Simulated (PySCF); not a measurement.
# C4H6NO3S−: a tour of settings, part 2 of 2

PySCF 2.14.0. Atoms count from 0. Earlier steps stand in the parts before.

**4. Shielding tensors: PW91/pcseg-1**

The job: settings as JSON, then the geometry in Å.

```
{"job": {"kind": "nmr", "xc": "PW91", "basis": "pcseg-1", "pop": true, "scf": {"max_cycle": 74}}, "charge": 1, "multiplicity": 1}
O      2.256651     1.694687    -0.528085
S      1.796228     0.381401    -0.095442
O      2.482809    -0.126889     1.089018
O      1.666188    -0.597933    -1.162340
C      0.056457     0.678096     0.535690
C     -0.707316     1.125835    -0.624138
N     -1.431244     0.251188    -1.192984
C     -1.288986    -1.000808    -0.474544
C     -0.515669    -0.693900     0.827862
H      0.184262     1.370010     1.359651
H     -0.625400     2.121853    -1.031159
H     -2.279587    -1.436522    -0.303276
H     -0.713408    -1.671662    -1.116587
H     -1.181465    -0.688249     1.697525
H      0.296066    -1.399117     0.996898
```

Method: GIAO PW91/pcseg-1 NMR shielding, non-relativistic, gas phase.

Standard output:

```text
final grid: 133432 points
cycle   1  E = -833.3848739073  dE =  2.694e+00  |g| = 1.438e+00  |ddm| = 4.526e+00
cycle   2  E = -826.0889084358  dE =  7.296e+00  |g| = 5.137e+00  |ddm| = 7.078e+00
cycle   3  E = -833.2302002214  dE = -7.141e+00  |g| = 1.275e+00  |ddm| = 6.371e+00
cycle   4  E = -833.0971805067  dE =  1.330e-01  |g| = 1.611e+00  |ddm| = 2.642e+00
cycle   5  E = -833.5534403591  dE = -4.563e-01  |g| = 9.296e-01  |ddm| = 1.042e+00
cycle   6  E = -833.4508328074  dE =  1.026e-01  |g| = 1.208e+00  |ddm| = 1.293e+00
cycle   7  E = -833.7853645801  dE = -3.345e-01  |g| = 5.605e-01  |ddm| = 2.021e+00
cycle   8  E = -833.8507220919  dE = -6.536e-02  |g| = 3.453e-01  |ddm| = 1.562e+00
cycle   9  E = -833.7817008678  dE =  6.902e-02  |g| = 5.645e-01  |ddm| = 2.147e+00
cycle  10  E = -833.7074958106  dE =  7.421e-02  |g| = 5.849e-01  |ddm| = 1.711e+00
[... 54 cycles left out ...]
cycle  65  E = -833.6964400937  dE = -5.886e-02  |g| = 7.046e-01  |ddm| = 5.917e-01
cycle  66  E = -833.4494842075  dE =  2.470e-01  |g| = 1.131e+00  |ddm| = 2.295e+00
cycle  67  E = -833.6143231443  dE = -1.648e-01  |g| = 8.276e-01  |ddm| = 8.380e-01
cycle  68  E = -833.8254941516  dE = -2.112e-01  |g| = 3.677e-01  |ddm| = 2.140e+00
cycle  69  E = -833.6776953562  dE =  1.478e-01  |g| = 6.631e-01  |ddm| = 2.166e+00
cycle  70  E = -833.3886445770  dE =  2.891e-01  |g| = 1.077e+00  |ddm| = 2.193e+00
cycle  71  E = -833.5374883190  dE = -1.488e-01  |g| = 9.252e-01  |ddm| = 4.218e-01
cycle  72  E = -833.5286347969  dE =  8.854e-03  |g| = 9.351e-01  |ddm| = 3.120e-02
cycle  73  E = -833.5401030971  dE = -1.147e-02  |g| = 9.219e-01  |ddm| = 7.440e-02
cycle  74  E = -833.5699243137  dE = -2.982e-02  |g| = 8.791e-01  |ddm| = 1.741e-01
SCF not converged, last energy = -833.5699243137
```

It took 2.3 min on 1 thread of Intel Xeon Platinum 8488C, shared host; peak memory 0.49 GiB.

Why it failed: After 74 cycles the gradient is still 8.8e-01. Besides, the charge was set to +1 in this input. Cure: restore the charge. Numbers printed on the way are no properties of the molecule.

**5. Excited states and response: wB97X/pcSseg-1**

Settings changed since step 4:

```diff
@@ -1,2 +1,2 @@
-{"job": {"kind": "nmr", "xc": "PW91", "basis": "pcseg-1", "pop": true, "scf": {"max_cycle": 74}}, "charge": 1, "multiplicity": 1}
+{"job": {"kind": "uv", "xc": "wB97X", "basis": "pcSseg-1", "nstates": 3, "ntriplets": 0, "tda": true}, "charge": -1, "multiplicity": 1}
 O      2.256651     1.694687    -0.528085
```

With the program's defaults for keys left out, this is: TDA wB97X/pcSseg-1, vertical, gas phase, core orbitals frozen in the response.

Standard output:

```text
coarse grid: 14008 points
cycle   1  E = -834.0285689714  dE =  2.663e+00  |g| = 1.393e+00  |ddm| = 3.856e+00
cycle   2  E = -833.8998802539  dE =  1.287e-01  |g| = 1.713e+00  |ddm| = 2.291e+00
cycle   3  E = -834.3852271641  dE = -4.853e-01  |g| = 9.336e-02  |ddm| = 1.229e+00
cycle   4  E = -834.3869138741  dE = -1.687e-03  |g| = 4.950e-02  |ddm| = 1.254e-01
cycle   5  E = -834.3874383310  dE = -5.245e-04  |g| = 1.473e-02  |ddm| = 5.971e-02
cycle   6  E = -834.3874868869  dE = -4.856e-05  |g| = 5.265e-03  |ddm| = 1.641e-02
cycle   7  E = -834.3874936208  dE = -6.734e-06  |g| = 1.199e-03  |ddm| = 7.684e-03
final grid: 133432 points
cycle   8  E = -834.4813728673  dE = -1.152e-04  |g| = 3.929e-03  |ddm| = 3.968e-02
cycle   9  E = -834.4813753686  dE = -2.501e-06  |g| = 2.821e-03  |ddm| = 7.803e-03
cycle  10  E = -834.4813768844  dE = -1.516e-06  |g| = 1.007e-03  |ddm| = 2.434e-03
cycle  11  E = -834.4813771004  dE = -2.160e-07  |g| = 2.746e-04  |ddm| = 1.232e-03
cycle  12  E = -834.4813771205  dE = -2.003e-08  |g| = 1.153e-04  |ddm| = 3.996e-04
cycle  13  E = -834.4813771239  dE = -3.422e-09  |g| = 3.998e-05  |ddm| = 1.654e-04
cycle  14  E = -834.4813771244  dE = -5.384e-10  |g| = 1.380e-05  |ddm| = 7.709e-05
converged SCF energy = -834.4813771244

Static polarisability (au): isotropic 70.083, principal 60.445 66.632 83.173

Singlet excitations
state   eV       nm        f      main configurations
  1   5.5990    221.4   0.00937   H-4->L 0.52, H-1->L 0.28, H-2->L 0.14
  2   6.2668    197.8   0.00108   H->L 0.94
  3   6.5786    188.5   0.16027   H-1->L 0.60, H-2->L 0.26
```

Wall time 35 s (1 thread of Intel Xeon Platinum 8488C, shared host); peak memory 0.91 GiB.

In short: HOMO -4.78 eV, LUMO 5.90 eV; lowest singlet 5.60 eV.

**6. Nuclear shieldings: BP86/pcSseg-1**

Settings changed since step 5:

```diff
@@ -1,2 +1,2 @@
-{"job": {"kind": "uv", "xc": "wB97X", "basis": "pcSseg-1", "nstates": 3, "ntriplets": 0, "tda": true}, "charge": -1, "multiplicity": 1}
+{"job": {"kind": "nmr", "xc": "BP86", "basis": "pcSseg-1", "pop": false}, "charge": -1, "multiplicity": 1}
 O      2.256651     1.694687    -0.528085
```

With the program's defaults for keys left out, this is: GIAO BP86/pcSseg-1 NMR shielding, non-relativistic, gas phase.

Standard output:

```text
coarse grid: 14008 points
cycle   1  E = -834.1155402577  dE =  2.061e+00  |g| = 1.511e+00  |ddm| = 3.980e+00
cycle   2  E = -830.9585834464  dE =  3.157e+00  |g| = 3.708e+00  |ddm| = 5.794e+00
cycle   3  E = -834.2585996042  dE = -3.300e+00  |g| = 9.721e-01  |ddm| = 5.395e+00
cycle   4  E = -834.5110649800  dE = -2.525e-01  |g| = 2.722e-01  |ddm| = 1.445e+00
cycle   5  E = -834.5060920056  dE =  4.973e-03  |g| = 3.103e-01  |ddm| = 4.304e-01
cycle   6  E = -834.5274597298  dE = -2.137e-02  |g| = 5.795e-02  |ddm| = 2.829e-01
cycle   7  E = -834.5281601697  dE = -7.004e-04  |g| = 1.923e-02  |ddm| = 6.492e-02
cycle   8  E = -834.5282305090  dE = -7.034e-05  |g| = 8.308e-03  |ddm| = 2.396e-02
cycle   9  E = -834.5282408680  dE = -1.036e-05  |g| = 3.863e-03  |ddm| = 9.955e-03
cycle  10  E = -834.5282437292  dE = -2.861e-06  |g| = 5.841e-04  |ddm| = 3.548e-03
final grid: 133432 points
cycle  11  E = -834.6493180526  dE = -5.347e-05  |g| = 1.048e-02  |ddm| = 4.191e-02
cycle  12  E = -834.6492465967  dE =  7.146e-05  |g| = 2.127e-02  |ddm| = 2.999e-02
cycle  13  E = -834.6493375176  dE = -9.092e-05  |g| = 2.118e-03  |ddm| = 2.270e-02
cycle  14  E = -834.6493383494  dE = -8.318e-07  |g| = 6.111e-04  |ddm| = 2.001e-03
cycle  15  E = -834.6493384235  dE = -7.405e-08  |g| = 3.362e-04  |ddm| = 8.138e-04
cycle  16  E = -834.6493384467  dE = -2.320e-08  |g| = 8.012e-05  |ddm| = 3.528e-04
cycle  17  E = -834.6493384481  dE = -1.422e-09  |g| = 2.041e-05  |ddm| = 8.226e-05
cycle  18  E = -834.6493384481  dE = -6.185e-11  |g| = 1.106e-05  |ddm| = 2.577e-05
converged SCF energy = -834.6493384481

GIAO shielding tensors (ppm)
atom      isotropic    diamagn.    paramagn.     s11        s22        s33       span
  0 O       91.429     403.469    -312.040     54.158     89.559    130.570     76.412
  1 S      162.674    1051.365    -888.691     36.282    217.770    233.969    197.687
  2 O       72.476     404.698    -332.222     -0.457     71.231    146.653    147.110
  3 O      100.589     406.933    -306.344     38.580     92.572    170.614    132.034
  4 C      101.881     258.440    -156.559     75.079    104.848    125.715     50.637
  5 C       12.524     254.925    -242.402    -80.389     18.101     99.859    180.248
  6 N      -94.945     331.100    -426.045   -396.996    -97.314    209.474    606.470
  7 C      115.094     249.219    -134.124     77.912    112.303    155.068     77.155
  8 C      148.585     251.141    -102.556    126.130    153.723    165.903     39.772
  9 H       28.010      35.014      -7.004     26.370     27.675     29.986      3.615
 10 H       24.385      32.222      -7.837     22.850     23.678     26.627      3.778
 11 H       27.967      30.590      -2.623     24.030     27.340     32.531      8.501
 12 H       27.120      31.371      -4.251     23.857     26.858     30.646      6.789
 13 H       30.007      32.365      -2.359     25.100     28.440     36.479     11.379
 14 H       28.700      33.018      -4.318     24.909     28.871     32.321      7.412
```

Run time: 47 s. Hardware: 1 thread of Intel Xeon Platinum 8488C, shared host; peak memory 0.71 GiB.

Shifts follow as δ = σ(reference) − σ, with reference shieldings (ppm) from runs at the same level and on the same kind of geometry: ¹H TMS 31.71, ¹³C TMS 182.3, ¹⁵N NH3 265.4, ¹⁷O H2O 334.2. The references are single molecules in the gas phase, so shifts against H2O, NH3, PH3, H3PO4 or CFCl3 are not on the usual liquid scales and can be off by tens of ppm.

```csv
atoms,environment,σ (ppm),δ (ppm)
C5,C=N carbon,12.5,169.8
C4,sp3 CH bonded to S,101.9,80.4
C7,sp3 CH2 bonded to N,115.1,67.2
C8,sp3 CH2 in a ring,148.6,33.7
H10,hydrogen on a C=N carbon,24.39,7.32
H12,hydrogen on an sp3 CH2 bonded to N,27.12,4.59
H11,hydrogen on an sp3 CH2 bonded to N,27.97,3.74
H9,hydrogen on an sp3 CH bonded to S,28.01,3.70
H14,hydrogen on an sp3 CH2 in a ring,28.70,3.01
H13,hydrogen on an sp3 CH2 in a ring,30.01,1.70
O2,oxygen of an anionic S–O group,72.5,261.8
O0,oxygen of an anionic S–O group,91.4,242.8
O3,oxygen of an anionic S–O group,100.6,233.6
S1,sulfonyl sulfur,163,–
N6,imine nitrogen,-94.9,360.3
```

Ring of atoms C4, C5, N6, C7, C8: NICS(0) -1.7, NICS(1) -3.6, NICS(1)zz -7.8 ppm (means of both faces). The ring holds saturated atoms, so no π current runs round it: these values come from its σ bonds, any local π bonds and neighbouring rings, and say nothing of aromaticity.

**7. Side by side: electronic excitations**

Excitations and ground-state properties, with basis size and wall time:

```csv
run,lowest singlet (eV),brightest (eV),f,gap (eV),α (Å³),functions,time
HF/def2-SVPD,6.05,6.05,0.006,11.84,11.54,244,19 s
wB97X/pcSseg-1,5.60,6.58,0.160,10.68,10.39,190,35 s
```

**8. Outcome**

The summary covers parts 1 to 2.

```
                                    quantity                                            value
               lowest singlet (HF/def2-SVPD)                      6.05 eV (205 nm), f = 0.006
                              lowest triplet                                          3.97 eV
largest coupling of the table (OPBE/IGLO-II)                         ¹J(C,H) C5–H10, 150.7 Hz
      ¹³C shifts against TMS (BP86/pcSseg-1)                      169.8, 80.4, 67.2, 33.7 ppm
       ¹H shifts against TMS (BP86/pcSseg-1)           7.32, 4.59, 3.74, 3.70, 3.01, 1.70 ppm
      ¹⁷O shifts against H2O (BP86/pcSseg-1)                          261.8, 242.8, 233.6 ppm
      ¹⁵N shifts against NH3 (BP86/pcSseg-1)                                        360.3 ppm
             shieldings of S (BP86/pcSseg-1)                                     S1 162.7 ppm
                 range of the lowest singlet                                  5.60 to 6.05 eV
               property runs in this session  5, of which 1 failed and 0 gave unsound results
```

What this shows: Single values in the summary come from the first sound run of each kind (HF/def2-SVPD; OPBE/IGLO-II; BP86/pcSseg-1), which need not be the best level. The first singlet state (HOMO−2→LUMO+8 0.22, HOMO−2→LUMO+5 0.09) lies at 6.05 eV and is weak. The lowest triplet lies 2.08 eV below the lowest singlet (triplets in Tamm-Dancoff, singlets in full TDDFT). In the run at OPBE/IGLO-II, the largest coupling of the table is C5–H10, 150.7 Hz, of which the Fermi-contact term gives 150.2 Hz. Couplings across rotatable bonds belong to this one conformer; where others are populated, the observed values are averages. At BP86/pcSseg-1: The largest span, 606 ppm, is at N6, where the paramagnetic term is -426 ppm. The lowest singlet runs from 5.60 eV (wB97X/pcSseg-1) to 6.05 eV (HF/def2-SVPD), while the orbital gap spans 10.68 to 11.84 eV. Some runs use the Tamm-Dancoff approximation and others full TDDFT, which shifts states apart from functional and basis. The lowest state need not be the same one in every run. The runs solved for a few states only, so the brightest column depends on that window.
